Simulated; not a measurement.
# SnTeS: a closer look at a trial structure, part 2 of 2

This session takes a relaxed cell of SnTeS and sets out to see whether it has a gap, which orbitals make up the states near it and how charge is shared, tighten the relaxation and test it by its phonons.

DFT PBE, scalar-relativistic, plane waves, PAW. Earlier steps stand in the parts before.

### Step 3. Tight relaxation for the response runs, on the response runs' mesh and smearing

Input file input.yaml:

```yaml
crystal:
  lattice:
    - [3.8959568825, -3.3e-09, 0.0]
    - [-1.9479784384, 3.373997634, 0.0]
    - [0.0, 0.0, 30.34763464]
  atoms:
    - { symbol: Sn, position: [0.0, 0.0, 0.2892114113] }
    - { symbol: Te, position: [0.3333333333, 0.6666666667, 0.3515732443] }
    - { symbol: S, position: [0.6666666667, 0.3333333333, 0.2423813743] }
  periodic: [true, true, false]
basis:
  ecutwfc: 420
kpoints:
  mp_grid: { grid: [12, 12, 1] }
hamiltonian:
  xc: pbe
scf:
  occupations: { method: fermi_dirac, width: 0.15 }
output:
  forces: true
  stress: true
  eigenvalues: true
  write_density: true
  write_potential: true
  elf: true
  volumetric_format: npy
relax:
  adjacent_minimum: "off"
  f_tol: 0.001
  max_steps: 60
  cell: { stress_2d_tol: 0.005 }
```

On the command line:

```
> dft run input.yaml --threads 1 --pin off --max-ram 2048MiB --backend cpu --events-out ev --progress --plain --runs-dir out
```

What it wrote, cut to the lines that bear on the results:

```text
Warning: RAYON_NUM_THREADS=1 ignored (pool sized by the plan → 1); use --threads N
band count auto-derived: 24 (N_el = 36.0; filled up to band 18; 22 by the electrons, moments and atoms)
[...]
Pseudopotentials: kind: paw
Pseudopotential: Sn, paw, valence charge 14, recommended cutoff 420 eV (normal), Sn.paw
Pseudopotential: Te, paw, valence charge 16, recommended cutoff 420 eV (normal), Te.paw
Pseudopotential: S, paw, valence charge 6, recommended cutoff 420 eV (normal), S.paw
Functional definition: PBE
[...]
Crystal: 3 atoms, lattice volume = 398.918 Å³
Basis set: ecut = 420 eV, 7865 PW (Γ), exchange–correlation on 54×54×432 points (8 copies of the dense FFT grid, shifted against one another)
Bands: 24, of which v1, the nominal top of the filled ones, is band 18 counted from 1 (17 counted from 0)
Symmetry: 6 space group operations
[...]
--- 2D stress c σ (N/m, compression-positive) ---
       -0.003458      -0.000000       0.000000
       -0.000000      -0.003458      -0.000000
        0.000000      -0.000000      -0.000000
  P = ½ c Tr σ = -0.0035 N/m
--- Band table (eV; the first three rows and the last of 19) ---
[...]
  ° read free of the cell's end (the report's vacuum.weakly_bound_levels)
--- Relaxed structure (5 steps of the walk, 4 accepted, 1 SCFs on fresh bases) ---
  F+E_penalty+E_count = -13906.71386125 eV   max|allowed force component| = 4.713e-4 eV/Å   (the final SCF, on the basis selected at the relaxed cell)
  cell:  # Å, volume = 397.4084 Å³
    - [3.888577646297453, -3.289206452198976e-9, 5.629920977892392e-84]
    - [-1.94428882030019, 3.3676070279264967, -3.7038931268557895e-84]
    - [4.385438289341194e-83, -7.99556075012555e-84, 30.34763464]
  atoms:
    - { symbol: Sn, position: [-1.1165068969864153e-19, -5.582534493110939e-20, 0.2888759886685802] }
    - { symbol: Te, position: [0.3333333333333333, 0.6666666666666666, 0.35219149587382675] }
    - { symbol: S, position: [0.6666666666666666, 0.3333333333333333, 0.242098545357593] }
```

Run time: 2.3 min. Hardware: 1 thread of Intel Xeon Platinum 8488C (Sapphire Rapids), shared host; peak memory 0.68 GiB.

Step by step:

```csv
step,energy from step 1 (eV/cell),largest force component (eV/Å),area (Å²)
1,0.0000,0.1128,13.145
2,-0.0014,0.0315,13.115
3,-0.0013,0.0578,13.103
4,-0.0016,0.0018,13.101
5,-0.0016,0.0004,13.095
6,-0.0015,0.0005,13.095
```

Step 1 is the start. The plane-wave basis is chosen anew at step 6, where the geometry repeats and the energy can jump. Not accepted: step 3.

```csv
,before,after
a (Å),3.896,3.889
b (Å),3.896,3.889
γ (°),120.0,120.0
area (Å²/atom),4.38,4.37
thickness between outermost nuclei (Å),3.31,3.34
shortest distance (Å),2.661,2.656
layer group,p3m1 (No. 69),p3m1 (No. 69)
```

Density in a lattice plane of the grid's cell (edges 3.89 and 30.35 Å, at 0.333 of the third edge), which holds S.

Ten even steps from ' ' (0.00 e/Å³) to '@' (1.03 e/Å³):
```
            
            
            
            
            
            
            
            
            
            
            
            
::==::      
..--..      
::  ::@@++@@
      ......
            
            
            
            
```
Columns run along the first of these edges and rows up along the second, over one cell in 6 and 20 even steps from the bottom left corner. Atoms in the plane (fractional): S at (0.67, 0.24).

ELF in the same plane.

Values, 12 rows by 6 columns:
```
0.00 0.00 0.00 0.00 0.00 0.00
0.00 0.00 0.00 0.00 0.00 0.00
0.00 0.00 0.00 0.00 0.00 0.00
0.00 0.00 0.00 0.00 0.00 0.00
0.00 0.00 0.00 0.00 0.00 0.00
0.00 0.00 0.00 0.00 0.00 0.00
0.14 0.26 0.14 0.02 0.01 0.02
0.58 0.65 0.56 0.18 0.04 0.18
0.57 0.13 0.56 0.82 0.09 0.80
0.02 0.00 0.02 0.15 0.23 0.15
0.00 0.00 0.00 0.00 0.00 0.00
0.00 0.00 0.00 0.00 0.00 0.00
```
Columns run along the first of these edges and rows up along the second, over one cell in 6 and 12 even steps from the bottom left corner. Atoms in the plane (fractional): S at (0.67, 0.24).

Both are smooth fields of the valence electrons: close to the nuclei they are not physical.

Outside the cores ELF peaks at 0.93 beside S, off the lines to its neighbours, 1.0 Å from S; 0.87 on the S–Sn line, 0.9 Å from S; 0.80 beside Te, off the lines to its neighbours, 1.5 Å from Te.

### Step 4. Phonons at the zone centre

Input file input.yaml:

```yaml
crystal:
  lattice:
    - [3.8885776463, -3.3e-09, 0.0]
    - [-1.9442888203, 3.3676070279, 0.0]
    - [0.0, 0.0, 30.34763464]
  atoms:
    - { symbol: Sn, position: [0.0, 0.0, 0.2888759887] }
    - { symbol: Te, position: [0.3333333333, 0.6666666667, 0.3521914959] }
    - { symbol: S, position: [0.6666666667, 0.3333333333, 0.2420985454] }
  periodic: [true, true, false]
basis:
  ecutwfc: 420
kpoints:
  mp_grid: { grid: [12, 12, 1] }
hamiltonian:
  xc: pbe
scf:
  occupations: { method: fermi_dirac, width: 0.15 }
output:
  eigenvalues: true
phonons:
  method: dfpt
  eigenvectors: true
```

On the command line:

```
> dft run input.yaml --threads 1 --pin off --max-ram 2048MiB --backend cpu --events-out ev --progress --plain --runs-dir out
```

What it wrote:

```text
Warning: RAYON_NUM_THREADS=1 ignored (pool sized by the plan → 1); use --threads N
band count auto-derived: 24 (N_el = 36.0; filled up to band 18; 22 by the electrons, moments and atoms)
[... 10 set-up lines as earlier in the session ...]
Crystal: 3 atoms, lattice volume = 397.408 Å³
Basis set: ecut = 420 eV, 7853 PW (Γ), exchange–correlation on 54×54×432 points (8 copies of the dense FFT grid, shifted against one another)
Bands: 24, of which v1, the nominal top of the filled ones, is band 18 counted from 1 (17 counted from 0)
[... 1 set-up line as earlier in the session ...]
k-points: 43 of 144 (irreducible under 2 space group operations, time reversal used)
[... 10 set-up lines as earlier in the session ...]
SCF iter   1: F=—  HF=-13906.729460 eV  |F-HF|=—  |Δ(HF+E_count)|=         —  Δρ=2.21e-3  dr2=2.55e-1  ethr=1.77e-3  ⟨swp⟩=15.0  Hψ=8680  notcnv=0
preconditioner: auto → LDOS  [metal: Δε(μ)=0.160 eV  Ē_g=9.429 eV  σ=0.150 eV  W_gap=0.26  n_scr=16 (ndim 8)  ℏωp=7.5 eV  f_vac=0.759  D(μ)=1.14/eV (n_scr^D=6)  β→1.0]
SCF iter   2: F=—  HF=-13906.720298 eV  |F-HF|=—  |Δ(HF+E_count)|=   9.16e-3  Δρ=1.32e-3  dr2=6.08e-2  ethr=7.09e-4  ⟨swp⟩=2.9  Hψ=1677  notcnv=0
SCF iter   3: F=—  HF=-13906.713800 eV  |F-HF|=—  |Δ(HF+E_count)|=   6.50e-3  Δρ=2.51e-4  dr2=5.68e-4  ethr=1.69e-4  ⟨swp⟩=2.3  Hψ=1408  notcnv=0
SCF iter   4: F=—  HF=-13906.713816 eV  |F-HF|=—  |Δ(HF+E_count)|=   1.63e-5  Δρ=8.14e-5  dr2=3.06e-5  ethr=1.58e-6  ⟨swp⟩=3.9  Hψ=2449  notcnv=0
SCF iter   5: F=—  HF=-13906.713820 eV  |F-HF|=—  |Δ(HF+E_count)|=   3.31e-6  Δρ=3.73e-5  dr2=9.21e-6  ethr=8.50e-8  ⟨swp⟩=3.1  Hψ=2178  notcnv=0
SCF iter   6: F=—  HF=-13906.713817 eV  |F-HF|=—  |Δ(HF+E_count)|=   2.10e-6  Δρ=1.07e-5  dr2=6.09e-7  ethr=2.56e-8  ⟨swp⟩=3.4  Hψ=1997  notcnv=0
SCF iter   7: F=—  HF=-13906.713861 eV  |F-HF|=—  |Δ(HF+E_count)|=   4.37e-5  Δρ=2.77e-6  dr2=4.57e-8  ethr=1.69e-9  ⟨swp⟩=2.4  Hψ=2011  notcnv=0
SCF iter   8: F=—  HF=-13906.713861 eV  |F-HF|=—  |Δ(HF+E_count)|=   4.69e-8  Δρ=7.41e-7  dr2=2.64e-9  ethr=1.27e-10  ⟨swp⟩=3.2  Hψ=1953  notcnv=0
SCF iter   9: F=—  HF=-13906.713861 eV  |F-HF|=—  |Δ(HF+E_count)|=   8.31e-9  Δρ=2.41e-7  dr2=2.60e-10  ethr=7.32e-12  ⟨swp⟩=3.1  Hψ=2075  notcnv=0
SCF iter  10: F=—  HF=-13906.713861 eV  |F-HF|=—  |Δ(HF+E_count)|=   2.19e-9  Δρ=6.62e-8  dr2=1.76e-11  ethr=1.00e-12  ⟨swp⟩=3.0  Hψ=2274  notcnv=0
SCF iter  11: F=-13906.713861 eV  HF=-13906.713861 eV  |F-HF|=1.82e-11  |Δ(HF+E_count)|=   1.01e-9  Δρ=1.84e-8  dr2=1.13e-12  ethr=1.00e-12  ⟨swp⟩=14.8  Hψ=7220  notcnv=0
SCF 1 converged in 11 iterations: F = -13906.713861 eV  dr2 = 1.13e-12
DFPT response loops at Γ: preconditioner auto → none (partly filled bands, converged f_vac=0.759); β = 0.50; Broyden in place of MSR1
the run's response loops start from zero, take more passes and end by a threshold: the memory limit or budget leaves too little room for the subspace of the ground state's own states beside the solves, or none could be made (phonons.method)
```

Wall time 8.3 min (1 thread of Intel Xeon Platinum 8488C (Sapphire Rapids), shared host).

It was stopped at the time limit.

### Step 5. What came out

What follows sums up all 2 parts.

| quantity | value |
| --- | --- |
| gap | none (metal) |
| states at the Fermi level | 1.27 per eV per cell |
| Bader charges | Sn +1.15, Te -0.40, S -0.75 e |

In words: There is no gap at this level. Of the projected weight within 0.25 eV of the Fermi level, the largest part is Te 5p (58 %) and S 3p (19 %). Charge transfer between the atoms is strong (Bader charges up to 1.1 e). These runs have no spin-orbit coupling; with Te it would split and shift bands.
